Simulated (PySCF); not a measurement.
# PrH₂O₂ (+2): ligand-field states, part 2 of 2

PySCF 2.14.0. Atoms count from 0. The steps go on from the part before.

## Step 5: Ligand-field states: state-averaged CASSCF (bond angle at 150°)

Job settings and geometry (Å):

```
{"job": {"kind": "lf", "basis": {"metal": "x2c-TZVPall", "ligand": "x2c-SVPall"}, "nevpt": true, "reuse": true}, "charge": 2, "metal": "Pr", "open_shell": "f1"}
Pr     0.000000     0.000000     0.000000
O      0.512462     0.000000     1.912533
H      0.652224     0.800000     2.434133
O      0.512462     0.000000    -1.912533
H      0.652224     0.800000    -2.434133
```

Level: state-averaged CASSCF of the metal f shell, SC-NEVPT2 on the averaged canonical orbitals, state-interaction spin-orbit coupling.

Log:

```text
basis functions 142, electrons 75, active (1e, 7o)
start from the orbitals of the previous structure
stage 1: DIIS on the effective Fock matrix, level shift 0.30
cycle   1  E = -9382.1793513324  dE = -9.382e+03  max|g| = 4.879e+01
cycle   2  E = -9383.3215536119  dE = -1.142e+00  max|g| = 5.418e-01
cycle   3  E = -9383.5536055068  dE = -2.321e-01  max|g| = 2.649e-01
cycle   4  E = -9383.6165248069  dE = -6.292e-02  max|g| = 2.614e-01
cycle   5  E = -9383.6518834208  dE = -3.536e-02  max|g| = 1.443e-01
cycle   6  E = -9383.4381376296  dE =  2.137e-01  max|g| = 4.735e-01
cycle   7  E = -9382.7635670991  dE =  6.746e-01  max|g| = 1.512e+00
cycle   8  E = -9379.9634610550  dE =  2.800e+00  max|g| = 3.797e+00
cycle   9  E = -9376.0340581932  dE =  3.929e+00  max|g| = 5.190e+00
cycle  10  E = -9372.6563945058  dE =  3.378e+00  max|g| = 6.196e+00
cycle  11  E = -9370.4552186443  dE =  2.201e+00  max|g| = 6.668e+00
cycle  12  E = -9369.1403182900  dE =  1.315e+00  max|g| = 6.051e+00
cycle  13  E = -9368.1685696955  dE =  9.717e-01  max|g| = 4.848e+00
cycle  14  E = -9367.5026211573  dE =  6.659e-01  max|g| = 4.394e+00
cycle  15  E = -9366.1447343605  dE =  1.358e+00  max|g| = 4.765e+00
stage 2: quasi-Newton rotations from the point of smallest gradient
cycle  17  E = -9383.6598334962  dE = -7.950e-03  max|g| = 2.082e-01
cycle  18  E = -9383.6819605142  dE = -2.213e-02  max|g| = 1.721e-02
cycle  19  E = -9383.6826846359  dE = -7.241e-04  max|g| = 6.926e-03
cycle  20  E = -9383.6828433360  dE = -1.587e-04  max|g| = 4.067e-03
cycle  21  E = -9383.6828647255  dE = -2.139e-05  max|g| = 1.713e-03
cycle  22  E = -9383.6828727157  dE = -7.990e-06  max|g| = 7.653e-04
cycle  23  E = -9383.6828741410  dE = -1.425e-06  max|g| = 4.331e-04
cycle  24  E = -9383.6828743093  dE = -1.683e-07  max|g| = 2.052e-04
cycle  25  E = -9383.6828743375  dE = -2.820e-08  max|g| = 2.603e-05
cycle  26  E = -9383.6828743407  dE = -3.154e-09  max|g| = 1.094e-05
cycle  27  E = -9383.6828743412  dE = -5.257e-10  max|g| = 3.800e-06
converged average energy = -9383.6828743412

 mult deg   label        CASSCF/cm-1   NEVPT2/cm-1
   2   1   2A'                 0.0           0.0
   2   1   2A'                 1.9           3.0
   2   1   2A''             1034.6        1181.2
   2   1   2A''             1152.8        1354.3
   2   1   2A'              3948.4        4317.9
   2   1   2A'              5955.0        7156.3
   2   1   2A''            10273.0       13277.3

spin-orbit levels / cm-1
      0.00  x2  2A' 0.46 2A' 0.46 2A'' 0.04
   1673.54  x2  2A'' 0.50 2A'' 0.44 2A' 0.04
   2898.31  x2  2A' 0.50 2A' 0.50
   4029.24  x2  2A'' 0.49 2A'' 0.43 2A' 0.04
   5818.85  x2  2A' 0.89 2A' 0.06
   8885.94  x2  2A' 0.90 2A' 0.06
  15164.17  x2  2A'' 0.96
```

Run time: 11 s. Hardware: 1 thread of Arm Neoverse V1, shared host; peak memory 0.37 GiB.

Warnings kept with the result: spin Hamiltonian not valid, low-lying orbital states.

In short:

```csv
quantity,value
spin-orbit constant ζ,868 cm⁻¹
```

Powder susceptibility:

```csv
T (K),χT (cm³ K/mol),μ(eff)
2,0.537,2.07
20,0.541,2.08
100,0.561,2.12
300,0.611,2.21
```

## Step 6: Ligand-field states: state-averaged CASSCF (bond angle at 135°)

Job settings and geometry (Å):

```
{"job": {"kind": "lf", "basis": {"metal": "x2c-TZVPall", "ligand": "x2c-SVPall"}, "nevpt": true, "reuse": true}, "charge": 2, "metal": "Pr", "open_shell": "f1"}
Pr     0.000000     0.000000     0.000000
O      0.757713     0.000000     1.829281
H      0.964362     0.800000     2.328176
O      0.757713     0.000000    -1.829281
H      0.964362     0.800000    -2.328176
```

Method: state-averaged CASSCF of the metal f shell, SC-NEVPT2 on the averaged canonical orbitals, state-interaction spin-orbit coupling.

Log:

```text
basis functions 142, electrons 75, active (1e, 7o)
start from the orbitals of the previous structure
stage 1: DIIS on the effective Fock matrix, level shift 0.30
cycle   1  E = -9380.7713213937  dE = -9.381e+03  max|g| = 6.942e+01
cycle   2  E = -9381.9854037496  dE = -1.214e+00  max|g| = 2.130e+00
cycle   3  E = -9382.5291100399  dE = -5.437e-01  max|g| = 1.068e+00
cycle   4  E = -9383.4040043289  dE = -8.749e-01  max|g| = 4.797e-01
cycle   5  E = -9382.3386848882  dE =  1.065e+00  max|g| = 1.626e+00
cycle   6  E = -9378.7411801079  dE =  3.598e+00  max|g| = 3.716e+00
cycle   7  E = -9370.1743765045  dE =  8.567e+00  max|g| = 7.047e+00
cycle   8  E = -9366.8876181662  dE =  3.287e+00  max|g| = 4.112e+00
cycle   9  E = -9368.2235135989  dE = -1.336e+00  max|g| = 5.059e+00
cycle  10  E = -9370.5595092880  dE = -2.336e+00  max|g| = 5.662e+00
cycle  11  E = -9372.5550373447  dE = -1.996e+00  max|g| = 5.813e+00
cycle  12  E = -9373.6251822611  dE = -1.070e+00  max|g| = 5.806e+00
cycle  13  E = -9374.0531685378  dE = -4.280e-01  max|g| = 5.344e+00
cycle  14  E = -9374.8121340329  dE = -7.590e-01  max|g| = 5.606e+00
cycle  15  E = -9369.3693388479  dE =  5.443e+00  max|g| = 7.726e+00
stage 2: quasi-Newton rotations from the point of smallest gradient
cycle  17  E = -9383.4680920588  dE = -6.409e-02  max|g| = 7.230e-01
cycle  18  E = -9383.6372740566  dE = -1.692e-01  max|g| = 1.631e-01
cycle  20  E = -9383.6727553234  dE = -3.548e-02  max|g| = 8.777e-02
cycle  21  E = -9383.6821845141  dE = -9.429e-03  max|g| = 5.865e-02
cycle  22  E = -9383.6881140492  dE = -5.930e-03  max|g| = 3.156e-02
cycle  23  E = -9383.6887009108  dE = -5.869e-04  max|g| = 1.397e-02
cycle  24  E = -9383.6890974848  dE = -3.966e-04  max|g| = 6.567e-03
cycle  25  E = -9383.6891269262  dE = -2.944e-05  max|g| = 3.839e-03
cycle  26  E = -9383.6891516536  dE = -2.473e-05  max|g| = 1.649e-03
cycle  27  E = -9383.6891533713  dE = -1.718e-06  max|g| = 1.081e-03
cycle  28  E = -9383.6891540508  dE = -6.796e-07  max|g| = 1.087e-04
cycle  29  E = -9383.6891540789  dE = -2.804e-08  max|g| = 1.326e-04
cycle  30  E = -9383.6891540941  dE = -1.526e-08  max|g| = 2.293e-05
cycle  31  E = -9383.6891540943  dE = -1.601e-10  max|g| = 2.830e-05
cycle  32  E = -9383.6891540959  dE = -1.648e-09  max|g| = 5.516e-06
converged average energy = -9383.6891540959

 mult deg   label        CASSCF/cm-1   NEVPT2/cm-1
   2   1   2A'                 0.0           0.0
   2   1   2A'                11.9          18.1
   2   1   2A''             1180.1        1344.0
   2   1   2A''             1453.4        1740.8
   2   1   2A'              2994.7        3299.3
   2   1   2A'              5678.8        6887.7
   2   1   2A''             7444.4        9799.8

spin-orbit levels / cm-1
      0.00  x2  2A' 0.47 2A' 0.46 2A'' 0.04
   1812.14  x2  2A'' 0.50 2A'' 0.39 2A' 0.09
   2894.51  x2  2A' 0.49 2A' 0.49
   4240.85  x2  2A'' 0.45 2A'' 0.43 2A' 0.05
   4860.55  x2  2A' 0.79 2A'' 0.12 2A' 0.05
   8452.74  x2  2A' 0.84 2A'' 0.07 2A' 0.06
  11851.11  x2  2A'' 0.90 2A' 0.09
```

Run time: 12 s. Hardware: 1 thread of Arm Neoverse V1, shared host; peak memory 0.37 GiB.

Warnings kept with the result: spin Hamiltonian not valid, low-lying orbital states.

Key values:

```csv
quantity,value
spin-orbit constant ζ,870 cm⁻¹
```

Powder susceptibility:

```csv
T (K),χT (cm³ K/mol),μ(eff)
2,0.529,2.06
20,0.533,2.06
100,0.552,2.10
300,0.600,2.19
```

## Step 7: Ligand-field states: state-averaged CASSCF (bond angle at 120°)

Job settings and geometry (Å):

```
{"job": {"kind": "lf", "basis": {"metal": "x2c-TZVPall", "ligand": "x2c-SVPall"}, "nevpt": true, "reuse": true}, "charge": 2, "metal": "Pr", "open_shell": "f1"}
Pr     0.000000     0.000000     0.000000
O      0.990000     0.000000     1.714730
H      1.260000     0.800000     2.182384
O      0.990000     0.000000    -1.714730
H      1.260000     0.800000    -2.182384
```

Level: state-averaged CASSCF of the metal f shell, SC-NEVPT2 on the averaged canonical orbitals, state-interaction spin-orbit coupling.

Log:

```text
basis functions 142, electrons 75, active (1e, 7o)
start from the orbitals of the previous structure
stage 1: DIIS on the effective Fock matrix, level shift 0.30
cycle   1  E = -9380.7082624728  dE = -9.381e+03  max|g| = 6.780e+01
cycle   2  E = -9382.0203313254  dE = -1.312e+00  max|g| = 1.738e+00
cycle   3  E = -9382.5061306727  dE = -4.858e-01  max|g| = 1.147e+00
cycle   4  E = -9383.3969146359  dE = -8.908e-01  max|g| = 4.714e-01
cycle   5  E = -9382.4528396021  dE =  9.441e-01  max|g| = 1.422e+00
cycle   6  E = -9379.9411758169  dE =  2.512e+00  max|g| = 3.689e+00
cycle   7  E = -9372.5214197271  dE =  7.420e+00  max|g| = 5.712e+00
cycle   8  E = -9367.3591714709  dE =  5.162e+00  max|g| = 6.138e+00
cycle   9  E = -9367.3272876708  dE =  3.188e-02  max|g| = 4.342e+00
cycle  10  E = -9369.2588507527  dE = -1.932e+00  max|g| = 5.017e+00
cycle  11  E = -9371.0338524590  dE = -1.775e+00  max|g| = 4.961e+00
cycle  12  E = -9371.6957599610  dE = -6.619e-01  max|g| = 5.098e+00
cycle  13  E = -9371.0955978704  dE =  6.002e-01  max|g| = 5.755e+00
cycle  14  E = -9371.2064989575  dE = -1.109e-01  max|g| = 6.450e+00
cycle  15  E = -9366.2034377029  dE =  5.003e+00  max|g| = 8.635e+00
stage 2: quasi-Newton rotations from the point of smallest gradient
cycle  18  E = -9383.5657137030  dE = -1.688e-01  max|g| = 2.593e-01
cycle  20  E = -9383.6495437907  dE = -8.383e-02  max|g| = 1.496e-01
cycle  22  E = -9383.6799054970  dE = -3.036e-02  max|g| = 9.025e-02
cycle  23  E = -9383.6913652479  dE = -1.146e-02  max|g| = 2.933e-02
cycle  24  E = -9383.6927385614  dE = -1.373e-03  max|g| = 1.402e-02
cycle  25  E = -9383.6929764078  dE = -2.378e-04  max|g| = 9.550e-03
cycle  26  E = -9383.6931623006  dE = -1.859e-04  max|g| = 3.194e-03
cycle  27  E = -9383.6931718513  dE = -9.551e-06  max|g| = 2.139e-03
cycle  28  E = -9383.6931815355  dE = -9.684e-06  max|g| = 5.654e-04
cycle  29  E = -9383.6931819136  dE = -3.781e-07  max|g| = 4.986e-04
cycle  30  E = -9383.6931822767  dE = -3.631e-07  max|g| = 7.819e-05
cycle  31  E = -9383.6931822850  dE = -8.295e-09  max|g| = 8.435e-05
cycle  32  E = -9383.6931823012  dE = -1.626e-08  max|g| = 1.812e-05
cycle  33  E = -9383.6931823013  dE = -8.913e-11  max|g| = 2.015e-05
cycle  34  E = -9383.6931823022  dE = -8.968e-10  max|g| = 3.653e-06
converged average energy = -9383.6931823022

 mult deg   label        CASSCF/cm-1   NEVPT2/cm-1
   2   1   2A'                 0.0           0.0
   2   1   2A'                48.8          75.6
   2   1   2A''             1245.0        1421.1
   2   1   2A''             1684.9        2070.7
   2   1   2A'              1989.4        2228.5
   2   1   2A'              5274.7        6452.7
   2   1   2A''             5066.6        6817.6

spin-orbit levels / cm-1
      0.00  x2  2A' 0.48 2A' 0.45 2A'' 0.04
   1727.60  x2  2A'' 0.43 2A'' 0.32 2A' 0.21
   2899.27  x2  2A' 0.48 2A' 0.48
   3704.30  x2  2A' 0.56 2A'' 0.30 2A'' 0.05
   4596.76  x2  2A'' 0.62 2A'' 0.18 2A' 0.14
   7462.45  x2  2A' 0.52 2A'' 0.35 2A' 0.09
   9388.42  x2  2A'' 0.58 2A' 0.41
```

It took 12 s on 1 thread of Arm Neoverse V1, shared host; peak memory 0.37 GiB.

Warnings kept with the result: spin Hamiltonian not valid, low-lying orbital states.

Key values:

```csv
quantity,value
spin-orbit constant ζ,871 cm⁻¹
```

Powder susceptibility:

```csv
T (K),χT (cm³ K/mol),μ(eff)
2,0.516,2.03
20,0.520,2.04
100,0.540,2.08
300,0.589,2.17
```

## Step 8: The runs side by side

From the NEVPT2 states (cm⁻¹; the spread is that of the fitted one-electron ligand-field levels):

```csv
step,setting,ground state,next state,orbital spread,ζ,"μ(eff), 300 K"
2,as given,2Bu,2Au at 0,18711,861,2.23
3,bond angle at 170,2A',2A' at 0,16917,864,2.23
4,bond angle at 160,2A',2A' at 1,15401,865,2.22
5,bond angle at 150,2A',2A' at 3,13277,868,2.21
6,bond angle at 135,2A',2A' at 18,9800,870,2.19
7,bond angle at 120,2A',2A' at 76,6818,871,2.17
```

## Step 9: Outcome

This closing draws on all 2 parts.

| quantity | value |
| --- | --- |
| spin-orbit constant ζ (step 2, state-averaged CASSCF) | 861 cm⁻¹ |
| ground multiplicity, μ(eff) at 300 K (step 2, 2 donors at 1.98 Å) | 2, 2.23 μB |
| ground multiplicity, μ(eff) at 300 K (step 3, 2 donors at 1.98 Å) | 2, 2.23 μB |
| ground multiplicity, μ(eff) at 300 K (step 4, 2 donors at 1.98 Å) | 2, 2.22 μB |
| ground multiplicity, μ(eff) at 300 K (step 5, 2 donors at 1.98 Å) | 2, 2.21 μB |
| ground multiplicity, μ(eff) at 300 K (step 6, 2 donors at 1.98 Å) | 2, 2.19 μB |
| ground multiplicity, μ(eff) at 300 K (step 7, 2 donors at 1.98 Å) | 2, 2.17 μB |

In words: In step 2, χT goes from 0.54 at 2 K to 0.62 cm³ K/mol at 300 K, as higher levels fill or mix in. The spread of the ligand-field levels runs from 6818 cm⁻¹ (bond angle at 120) to 18711 cm⁻¹ (as given); μ(eff) at 300 K: 2.17 to 2.23 μB.
